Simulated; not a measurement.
# CH2FNOSn (SMILES O=C=[N][SnH2][F]): RPA@PBE0/def2-SVP (core potential)

What is the energy change on altering one bond length of CH2FNOSn at RPA@PBE0/def2-SVP (core potential)? 

The results are computed with an electronic-structure code.

143 further runs of the same task are left out: 2 that didn't finish, 141 set aside as unsound or not needed.

## (1) Starting point

The species is CH2FNOSn (7 atoms), meant as a singlet with charge 0. SMILES: `O=C=[N][SnH2][F]`. The shape is that of a PBE0-D4/def2-TZVP optimisation. This is one conformer, not always the lowest.

Bond lengths: O1–C2 1.165 Å, C2–N3 1.203 Å, N3–Sn4 2.002 Å, Sn4–F5 1.915 Å, Sn4–H6 1.690 Å, Sn4–H7 1.694 Å. Angles: O1–C2–N3 176.3°, C2–N3–Sn4 138.7°, N3–Sn4–F5 104.6°, N3–Sn4–H6 107.3°, N3–Sn4–H7 109.3°, F5–Sn4–H6 107.1°, F5–Sn4–H7 106.4°, H6–Sn4–H7 120.9°.

## (2) The energy at RPA@PBE0/def2-SVP (core potential)

run.yaml

```yaml
basis:
  gaussian: {orbitals: def2-SVP}
crystal:
  periodic: [false, false, false]
  atoms:
    - symbol: O
      position_ang: [-0.221700, -2.869300, -0.931600]
    - symbol: C
      position_ang: [-0.121500, -1.906800, -0.283800]
    - symbol: "N"
      position_ang: [-0.020900, -0.958200, 0.449400]
    - symbol: Sn
      position_ang: [0.157400, 1.031600, 0.318500]
    - symbol: F
      position_ang: [-0.877100, 1.510000, -1.220100]
    - symbol: H
      position_ang: [-0.618600, 1.696100, 1.665200]
    - symbol: H
      position_ang: [1.763800, 1.428500, -0.043200]
hamiltonian: {xc: {name: PBE0}}
correlation: {method: rpa, frozen_orbitals: {C: 1, F: 1, H: 0, "N": 1, O: 1, Sn: 4}}
accuracy: high
```

Launch:

```console
$ dft run run.yaml --threads 1 --pin off --max-ram 3480MiB --events-out events.jsonl --progress --plain --runs-dir runs
```

Output:

```text
Warning: RAYON_NUM_THREADS=1 ignored (pool sized by the plan → 1); use --threads N
Functional definition: PBE0
  name "PBE0"
  parameter a = 0.25
  parameter kappa = 0.804
  parameter beta = 0.06672455060314922
  exchange = (1 - a)*pbe_x(kappa = kappa, mu = beta*pi^2/3) + a*exact_x
  correlation = pbe_c(beta = beta)
2102 factors; integrals over basis functions are off by at most 3.3e-9 eV
mean field evaluation 1: about -13135.9281 eV, gradient 5.8e1 eV
mean field evaluation 2: about -13136.1288 eV, gradient 5.8e1 eV
mean field evaluation 4: about -13142.0677 eV, gradient 9.3e0 eV
mean field evaluation 8: about -13142.2411 eV, gradient 1.3e0 eV
mean field evaluation 16: about -13142.2446 eV, gradient 7.5e-5 eV
mean field -13142.24459879 eV, -482.9685808722 hartree, gradient 6.3e-8 eV, S^2 0.000000; 0 other end points of the search recorded, 0 dependent functions left out
8 core orbitals not correlated: weight in the atoms' cores, before any rotation towards them, 1.000 or more for the frozen orbitals, at most 0.000 for the correlated occupied ones
reference -13086.48535247 eV, -480.9194663650 hartree; 19, 19 occupied and 65, 65 virtual orbitals, 2102 factors
Total energy: -13114.68588077 eV, -481.9558166648 hartree
```

Wall time 18 s (1 thread of Arm Neoverse V2, shared host); peak memory 0.43 GiB.

## (3) The distorted shape

run.yaml

```yaml
basis:
  gaussian: {orbitals: def2-SVP}
crystal:
  periodic: [false, false, false]
  atoms:
    - {symbol: O, position_ang: [-0.066518, -2.941063, -0.700799]}
    - {symbol: C, position_ang: [0.033682, -1.978563, -0.052999]}
    - {symbol: N, position_ang: [0.134282, -1.029963, 0.680201]}
    - {symbol: Sn, position_ang: [0.312582, 0.959837, 0.549301]}
    - {symbol: F, position_ang: [-0.877100, 1.510000, -1.220100]}
    - {symbol: H, position_ang: [-0.463418, 1.624337, 1.896001]}
    - {symbol: H, position_ang: [1.918982, 1.356737, 0.187601]}
hamiltonian: {xc: {name: PBE0}}
correlation: {method: rpa, frozen_orbitals: {C: 1, F: 1, H: 0, "N": 1, O: 1, Sn: 4}}
accuracy: high
```

Launch:

```console
$ dft run run.yaml --threads 1 --pin off --max-ram 3480MiB --events-out events.jsonl --progress --plain --runs-dir runs
```

Output (excerpt; [...] marks lines left out):

```text
Warning: RAYON_NUM_THREADS=1 ignored (pool sized by the plan → 1); use --threads N
[... 2 set-up lines as earlier in the session ...]
[...]
2092 factors; integrals over basis functions are off by at most 3.3e-9 eV
[...]
mean field -13141.67210258 eV, -482.9475420247 hartree, gradient 3.3e-8 eV, S^2 0.000000; 0 other end points of the search recorded, 0 dependent functions left out
8 core orbitals not correlated: weight in the atoms' cores, before any rotation towards them, 1.000 or more for the frozen orbitals, at most 0.000 for the correlated occupied ones
reference -13085.70562082 eV, -480.8908117551 hartree; 19, 19 occupied and 65, 65 virtual orbitals, 2092 factors
Total energy: -13114.13989097 eV, -481.9357519097 hartree
```

Wall time 19 s (1 thread of Arm Neoverse V2, shared host); peak memory 0.43 GiB.

## (4) Outcome

Level: RPA@PBE0/def2-SVP (core potential), 8 core orbitals frozen.

| quantity | value |
| --- | --- |
| first shape: total energy | -481.95582 Eh |
| first shape: RPA correlation energy (valence) | -1036.4 mEh |
| distorted shape: total energy | -481.93575 Eh |
| distorted shape: RPA correlation energy (valence) | -1044.9 mEh |
| energy change with the Sn4–F5 bond stretched from 1.915 to 2.202 Å | 0.546 eV |

**Reading.** With the Sn4–F5 bond stretched from 1.915 to 2.202 Å the energy rises by 0.55 eV (12.6 kcal/mol). The first shape isn't relaxed at this level, so the change isn't measured from a minimum.
